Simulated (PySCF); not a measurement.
# 1-ethyl-1,4-cyclohexadiene (C8H12): a tour of settings, part 3 of 3

PySCF 2.14.0. Atoms count from 0.

## (5) Indirect couplings: wB97X/IGLO-II

What the job is given:

```
{"job": {"kind": "j", "xc": "wB97X", "basis": "IGLO-II", "scf": {"diis": false, "max_cycle": 86}}, "charge": 0, "multiplicity": 1}
C      2.638514    -0.431328     0.338704
C      1.719977     0.193688    -0.712729
C      0.278489     0.180460    -0.283893
C     -0.373204     1.290093     0.029074
C     -1.807259     1.335480     0.456307
C     -2.506647     0.033360     0.225621
C     -1.869080    -1.081068    -0.082664
C     -0.381804    -1.168830    -0.223917
H      2.403582    -1.482862     0.484464
H      3.677621    -0.354621     0.025581
H      2.525167     0.084047     1.290079
H      1.825139    -0.358890    -1.650693
H      2.035155     1.223561    -0.892658
H      0.129877     2.247049    -0.022082
H     -1.867315     1.599257     1.520940
H     -2.326473     2.133564    -0.086753
H     -3.583787     0.047005     0.323340
H     -2.411801    -2.003319    -0.242249
H      0.020741    -1.735697     0.625586
H     -0.132042    -1.740268    -1.125096
```

Level: wB97X/IGLO-II indirect spin-spin coupling, non-relativistic, gas phase.

The program printed:

```text
final grid: 154128 points
cycle   1  E = -312.0121379184  dE =  1.559e+00  |g| = 2.981e-01  |ddm| = 3.551e+00
cycle   2  E = -312.0351913668  dE = -2.305e-02  |g| = 1.381e-01  |ddm| = 4.025e-01
cycle   3  E = -312.0379229524  dE = -2.732e-03  |g| = 9.820e-02  |ddm| = 1.947e-01
cycle   4  E = -312.0389156725  dE = -9.927e-04  |g| = 7.408e-02  |ddm| = 1.253e-01
cycle   5  E = -312.0393896002  dE = -4.739e-04  |g| = 5.879e-02  |ddm| = 9.725e-02
cycle   6  E = -312.0396126495  dE = -2.230e-04  |g| = 4.964e-02  |ddm| = 7.656e-02
cycle   7  E = -312.0396972897  dE = -8.464e-05  |g| = 4.578e-02  |ddm| = 6.609e-02
cycle   8  E = -312.0397016878  dE = -4.398e-06  |g| = 4.536e-02  |ddm| = 6.148e-02
cycle   9  E = -312.0396503128  dE =  5.137e-05  |g| = 4.773e-02  |ddm| = 6.193e-02
cycle  10  E = -312.0395559624  dE =  9.435e-05  |g| = 5.169e-02  |ddm| = 6.558e-02
[... 66 cycles left out ...]
cycle  77  E = 68.9983146623  dE = -1.069e+02  |g| = 3.442e+01  |ddm| = 3.078e+01
cycle  78  E = 175.9221424053  dE =  1.069e+02  |g| = 3.614e+01  |ddm| = 3.078e+01
cycle  79  E = 68.9983146623  dE = -1.069e+02  |g| = 3.442e+01  |ddm| = 3.078e+01
cycle  80  E = 175.9221424053  dE =  1.069e+02  |g| = 3.614e+01  |ddm| = 3.078e+01
cycle  81  E = 68.9983146623  dE = -1.069e+02  |g| = 3.442e+01  |ddm| = 3.078e+01
cycle  82  E = 175.9221424053  dE =  1.069e+02  |g| = 3.614e+01  |ddm| = 3.078e+01
cycle  83  E = 68.9983146623  dE = -1.069e+02  |g| = 3.442e+01  |ddm| = 3.078e+01
cycle  84  E = 175.9221424053  dE =  1.069e+02  |g| = 3.614e+01  |ddm| = 3.078e+01
cycle  85  E = 68.9983146623  dE = -1.069e+02  |g| = 3.442e+01  |ddm| = 3.078e+01
cycle  86  E = 175.9221424053  dE =  1.069e+02  |g| = 3.614e+01  |ddm| = 3.078e+01
SCF not converged, last energy = 175.9221424053
```

It took 1.9 min on 1 thread of Intel Xeon 6975P-C, shared host; peak memory 0.95 GiB.

Why it failed: The SCF swings between two densities 106.92 Eh apart: plain iteration without DIIS overshoots. Cure: turn DIIS on. Numbers printed on the way are no properties of the molecule.

## (6) NMR shieldings: HSE06/pcSseg-1

Same as in step 5 but for these lines:

```diff
@@ -1,2 +1,2 @@
-{"job": {"kind": "j", "xc": "wB97X", "basis": "IGLO-II", "scf": {"diis": false, "max_cycle": 86}}, "charge": 0, "multiplicity": 1}
+{"job": {"kind": "nmr", "xc": "HSE06", "basis": "pcSseg-1", "pop": false, "grid": 4}, "charge": 0, "multiplicity": 1}
 C      2.638514    -0.431328     0.338704
```

With the program's defaults for keys left out, this is: GIAO HSE06/pcSseg-1 NMR shielding, non-relativistic, gas phase.

The program printed:

```text
coarse grid: 16128 points
cycle   1  E = -311.5304697754  dE =  9.806e-01  |g| = 4.805e-01  |ddm| = 4.068e+00
cycle   2  E = -311.5119969711  dE =  1.847e-02  |g| = 5.583e-01  |ddm| = 1.090e+00
cycle   3  E = -311.5970009898  dE = -8.500e-02  |g| = 4.136e-02  |ddm| = 6.615e-01
cycle   4  E = -311.5972509814  dE = -2.500e-04  |g| = 2.355e-02  |ddm| = 7.362e-02
cycle   5  E = -311.5973526387  dE = -1.017e-04  |g| = 1.190e-02  |ddm| = 3.122e-02
cycle   6  E = -311.5973869445  dE = -3.431e-05  |g| = 2.994e-03  |ddm| = 1.259e-02
cycle   7  E = -311.5973892565  dE = -2.312e-06  |g| = 5.007e-04  |ddm| = 3.060e-03
final grid: 417360 points
cycle   8  E = -311.6514907945  dE = -6.503e-05  |g| = 7.251e-03  |ddm| = 5.056e-02
cycle   9  E = -311.6514832091  dE =  7.585e-06  |g| = 9.005e-03  |ddm| = 1.608e-02
cycle  10  E = -311.6515047008  dE = -2.149e-05  |g| = 1.175e-03  |ddm| = 9.334e-03
cycle  11  E = -311.6515049965  dE = -2.958e-07  |g| = 4.101e-04  |ddm| = 1.489e-03
cycle  12  E = -311.6515050425  dE = -4.599e-08  |g| = 5.988e-05  |ddm| = 4.048e-04
cycle  13  E = -311.6515050432  dE = -6.504e-10  |g| = 2.835e-05  |ddm| = 8.721e-05
converged SCF energy = -311.6515050432

GIAO shielding tensors (ppm)
atom      isotropic    diamagn.    paramagn.     s11        s22        s33       span
  0 C      169.650     247.056     -77.406    154.495    169.387    185.069     30.574
  1 C      148.248     245.570     -97.321    133.458    140.515    170.772     37.314
  2 C       40.990     262.508    -221.518    -75.852     39.591    159.230    235.082
  3 C       60.498     254.034    -193.536    -40.962     77.286    145.169    186.132
  4 C      154.319     249.041     -94.722    134.354    163.629    164.973     30.620
  5 C       54.359     254.398    -200.039    -59.937     61.036    161.978    221.915
  6 C       54.013     253.959    -199.946    -59.090     62.682    158.448    217.538
  7 C      153.894     247.372     -93.477    133.051    162.657    165.975     32.924
  8 H       30.453      30.276       0.177     25.683     30.283     35.393      9.709
  9 H       30.545      27.724       2.821     26.393     27.542     37.699     11.306
 10 H       30.977      30.282       0.696     27.150     29.421     36.361      9.211
 11 H       29.775      30.823      -1.047     26.339     28.501     34.487      8.148
 12 H       29.537      31.864      -2.328     25.218     29.331     34.061      8.843
 13 H       25.947      34.101      -8.154     23.223     25.187     29.431      6.209
 14 H       28.745      29.330      -0.586     25.004     26.579     34.651      9.646
 15 H       28.887      29.005      -0.117     24.535     27.492     34.635     10.101
 16 H       25.706      29.127      -3.421     23.646     25.775     27.698      4.052
 17 H       25.678      29.593      -3.914     23.413     26.037     27.584      4.171
 18 H       28.630      31.038      -2.409     23.857     28.733     33.299      9.442
 19 H       29.269      31.063      -1.794     24.560     29.391     33.856      9.296
```

It took 58 s on 1 thread of Intel Xeon 6975P-C, shared host; peak memory 1.1 GiB.

This run: δ C2 145.2, C6 132.2, C5 131.9, C3 125.7, H17 6.04, H16 6.01 ppm.

## (7) Comparing the runs: NMR shifts

Shifts (ppm) of some atoms, chosen among heavy atoms and hydrogens apart, with basis size and wall time:

| run | C2 | C6 | C5 | C3 | C1 | H17 | H16 | functions | time |
| --- | --- | --- | --- | --- | --- | --- | --- | --- | --- |
| PBE0/pcSseg-1 | 144.9 | 132.0 | 131.6 | 125.5 | 37.8 | 6.05 | 6.02 | 196 | 22 s |
| HSE06/pcSseg-1 | 145.2 | 132.2 | 131.9 | 125.7 | 38.0 | 6.04 | 6.01 | 196 | 58 s |

## (8) Results

This closing draws on all 3 parts.

| quantity | value |
| --- | --- |
| 13C shifts against TMS (PBE0/pcSseg-1) | 144.9, 132.0, 131.6, 125.5, 37.8, 32.2, 31.8, 16.5 ppm |
| 1H shifts against TMS (PBE0/pcSseg-1, means over atoms taken as alike) | 6.05, 6.02, 5.78, 2.89, 2.76, 2.06, 1.06 ppm |
| lowest singlet (PBE0/def2-SVPD) | 5.92 eV (209 nm), f = 0.004 |
| brightest single state of those computed | state 3, 6.47 eV, f = 0.023 |
| lowest triplet | 4.32 eV |
| largest coupling of the table (revPBE/6-31++G**) | 1J(C,H) C5–H16, 162.3 Hz |
| range of the shift of C2 | 144.9 to 145.2 ppm |
| property runs in this session | 5, of which 1 failed and 0 gave unsound results |

What this shows: Single values in the summary come from the first run of each kind that ended normally (PBE0/pcSseg-1; PBE0/def2-SVPD; revPBE/6-31++G**), which need not be the best level. At PBE0/pcSseg-1: Shielding is most anisotropic at C2 (span 235 ppm, paramagnetic term -221 ppm). The lowest singlet, at 5.92 eV, is HOMO→LUMO 0.93 and is weak; of the 6 states computed, the strongest absorption comes from state 3 at 6.47 eV. The lowest triplet lies 1.60 eV below the lowest singlet (triplets in Tamm-Dancoff, singlets in full TDDFT). In the run at revPBE/6-31++G**, the largest coupling of the table is C5–H16, 162.3 Hz, of which the Fermi-contact term gives 161.2 Hz. Couplings across rotatable bonds belong to this one conformer; where others are populated, the observed values are averages. In ppm, C2 moves most: its shift spreads over 0.4 ppm, from 144.9 (PBE0/pcSseg-1) to 145.2 (HSE06/pcSseg-1). Couplings from bases without tight functions are rough.
